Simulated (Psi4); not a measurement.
# PBE/aug-cc-pVDZ run of [BF4]− (tetrafluoroborate)

Aim: the vertical ionisation energy of [BF4]− (tetrafluoroborate) at PBE/aug-cc-pVDZ, from 2 runs. 

The results are computed with Psi4 1.11.

5 further runs of the same task are left out: 4 that didn't finish, 1 set aside as unsound or not needed. Runs told in other sessions of the task aren't counted.

### Step 1. The structure to begin with

The species is [BF4]− (5 atoms), meant as a singlet with charge -1. SMILES: `F[B-](F)(F)F`. Geometry: relaxed at PBE0-D4/def2-TZVPD.

Bond lengths: F1–B2 1.406 Å, B2–F3 1.406 Å, B2–F4 1.406 Å, B2–F5 1.406 Å. Angles: F1–B2–F3 109.5°, F1–B2–F4 109.5°, F1–B2–F5 109.5°, F3–B2–F4 109.5°, F3–B2–F5 109.5°, F4–B2–F5 109.5°.

### Step 2. A single-point energy at PBE/aug-cc-pVDZ

Contents of bf4.py:

```python
import psi4

psi4.set_memory('2200 MB')
psi4.set_num_threads(1)
psi4.set_output_file('output.dat', False)

mol = psi4.geometry("""
-1 1
F     -0.10790336    -0.07596699     2.65317548
B      0.00000000     0.00000000     0.00018897
F      1.79316112    -1.75933502    -0.86398278
F     -2.38577923    -0.60301161    -1.00098793
F      0.70052147     2.43831362    -0.78839374
units au
symmetry c1
""")

psi4.set_options({
    'basis': 'aug-cc-pVDZ',
    'puream': True,
    'e_convergence': 1e-09,
    'd_convergence': 1e-08,
    'scf_type': 'pk',
    'dft_radial_points': 99,
    'dft_spherical_points': 590,
})

result = psi4.energy("pbe", molecule=mol)
print(f'pbe energy: {result:.10f} Eh')
```

Launch:

```sh
$ python bf4.py
```

output.dat:

```text
[...]
  Running in c1 symmetry.
[...]
  Nuclear repulsion =  179.786669173934229
[...]
  Multiplicity = 1
[...]
  Nalpha       = 21
  Nbeta        = 21
[...]
    Number of basis functions: 115
[...]
   @RKS iter   1:  -423.92909005843529   -5.04217e-01   7.11427e-03 DIIS/ADIIS
[...]
   @RKS iter   9:  -424.16732838873168   -1.21304e-10   2.71552e-09 DIIS
[...]
    Orbital Energies [Eh]
    ---------------------
    Doubly Occupied:
       1A    -24.040258     2A    -24.040211     3A    -24.040189
       4A    -24.040186     5A     -6.412696     6A     -0.900489
       7A     -0.846631     8A     -0.846568     9A     -0.846559
      10A     -0.294279    11A     -0.238762    12A     -0.238737
      13A     -0.238734    14A     -0.150343    15A     -0.150340
      16A     -0.132952    17A     -0.132942    18A     -0.132941
      19A     -0.097540    20A     -0.097539    21A     -0.097518
[...]
  @RKS Final Energy:  -424.16732838873168
   => Energetics <=
    Nuclear Repulsion Energy =            179.7866691739342286
    One-Electron Energy =                -959.2025311321554000
    Two-Electron Energy =                 401.0693664057057504
    DFT Exchange-Correlation Energy =     -45.8208328362162831
    Empirical Dispersion Energy =           0.0000000000000000
    VV10 Nonlocal Energy =                  0.0000000000000000
    Total Energy =                       -424.1673283887316757
[...]
 Multipole Moments:
 ------------------------------------------------------------------------------------
     Multipole            Electronic (a.u.)      Nuclear  (a.u.)        Total (a.u.)
 ------------------------------------------------------------------------------------
 L = 1.  Multiply by 2.5417464519 to convert [e a0] to [Debye]
 Dipole X            :          0.0000259           -0.0000000            0.0000259
 Dipole Y            :         -0.0000491           -0.0000000           -0.0000491
 Dipole Z            :          0.0005477           -0.0000444            0.0005032
 Magnitude           :                                                    0.0005063
[...]
```

Standard output:

```text
pbe energy: -424.1673283887 Eh
```

Wall time 25 s (1 thread of Intel Xeon Platinum 8259CL at 2.50GHz (Skylake/Cascade Lake), shared host); peak memory 0.78 GiB.

### Step 3. Doublet neutral BF4 at the same level

Contents of calc.inp:

```
memory 2200 MB

molecule {
  0 2
  F     -0.057100    -0.040200     1.404000
  B      0.000000     0.000000     0.000100
  F      0.948900    -0.931000    -0.457200
  F     -1.262500    -0.319100    -0.529700
  F      0.370700     1.290300    -0.417200
  units angstrom
  symmetry c1
  no_reorient
  no_com
}

set basis aug-cc-pVDZ
set reference uks
set puream true
set e_convergence 1e-09
set d_convergence 1e-08
set scf_type pk
set dft_radial_points 99
set dft_spherical_points 590
set maxiter 100

e = energy("pbe")
```

Launch:

```sh
$ psi4 -i calc.inp -o calc.out -n 1
```

calc.out:

```text
[...]
  Running in c1 symmetry.
[...]
  Nuclear repulsion =  179.786669064899513
[...]
  Multiplicity = 2
[...]
  Nalpha       = 21
  Nbeta        = 20
[...]
    Number of basis functions: 115
[...]
   @UKS iter   1:  -423.82678758182436   -4.01914e-01   4.62351e-03 DIIS/ADIIS
[...]
   @UKS iter  38:  -423.93129595373006   -1.64846e-12   3.79833e-09 DIIS
[...]
   @S^2 Observed:                7.515881476E-01
[...]
    Orbital Energies [Eh]
    ---------------------
    Alpha Occupied:
       1A    -24.354017     2A    -24.353982     3A    -24.353975
       4A    -24.353959     5A     -6.702669     6A     -1.202373
       7A     -1.149700     8A     -1.149685     9A     -1.149475
      10A     -0.581845    11A     -0.531433    12A     -0.531427
      13A     -0.526271    14A     -0.460024    15A     -0.437742
      16A     -0.433613    17A     -0.433599    18A     -0.420737
      19A     -0.411784    20A     -0.391962    21A     -0.391957
    Alpha Virtual:
      22A     -0.013591    23A      0.019183    24A      0.019184
      25A      0.019931    26A      0.119861    27A      0.119866
[...]
  @UKS Final Energy:  -423.93129595373006
   => Energetics <=
    Nuclear Repulsion Energy =            179.7866690648995132
    One-Electron Energy =                -947.0512707628047337
    Two-Electron Energy =                 388.7371807773605497
    DFT Exchange-Correlation Energy =     -45.4038750331854217
    Empirical Dispersion Energy =           0.0000000000000000
    VV10 Nonlocal Energy =                  0.0000000000000000
    Total Energy =                       -423.9312959537300571
  UHF NO Occupations:
  HONO-2 :   19  A 1.9997584
  HONO-1 :   20  A 1.9997582
[...]
 Multipole Moments:
 ------------------------------------------------------------------------------------
     Multipole            Electronic (a.u.)      Nuclear  (a.u.)        Total (a.u.)
 ------------------------------------------------------------------------------------
 L = 1.  Multiply by 2.5417464519 to convert [e a0] to [Debye]
 Dipole X            :          0.0000180           -0.0000000            0.0000180
 Dipole Y            :          0.0000336            0.0000000            0.0000336
 Dipole Z            :          0.0007737           -0.0007559            0.0000178
 Magnitude           :                                                    0.0000421
[...]
```

Wall time 1.9 min (1 thread of Intel Xeon Platinum 8259CL at 2.50GHz (Skylake/Cascade Lake), shared host); peak memory 0.79 GiB.

### Step 4. What came out

Level: PBE/aug-cc-pVDZ.

```
                                                             quantity          value
                                         singlet [BF4]−: total energy  -424.16733 Eh
                                          singlet [BF4]−: HOMO energy       -2.65 eV
                                          singlet [BF4]−: LUMO energy        4.03 eV
singlet [BF4]−: HOMO–LUMO gap (to an unbound level, set by the basis)        6.69 eV
                                    doublet neutral BF4: total energy  -423.93130 Eh
                                   doublet neutral BF4: dipole moment         0.00 D
              doublet neutral BF4: HOMO energy (highest over α and β)      -10.33 eV
               doublet neutral BF4: LUMO energy (lowest over α and β)      -10.27 eV
                                            doublet neutral BF4: ⟨S²⟩          0.752
                  vertical detachment energy (to the doublet neutral)       6.423 eV
```

**Reading.** The vertical ionisation energy comes to 6.42 eV (620 kJ/mol). −ε(HOMO) before ionisation, 2.65 eV, is 3.77 eV below this ionisation energy.
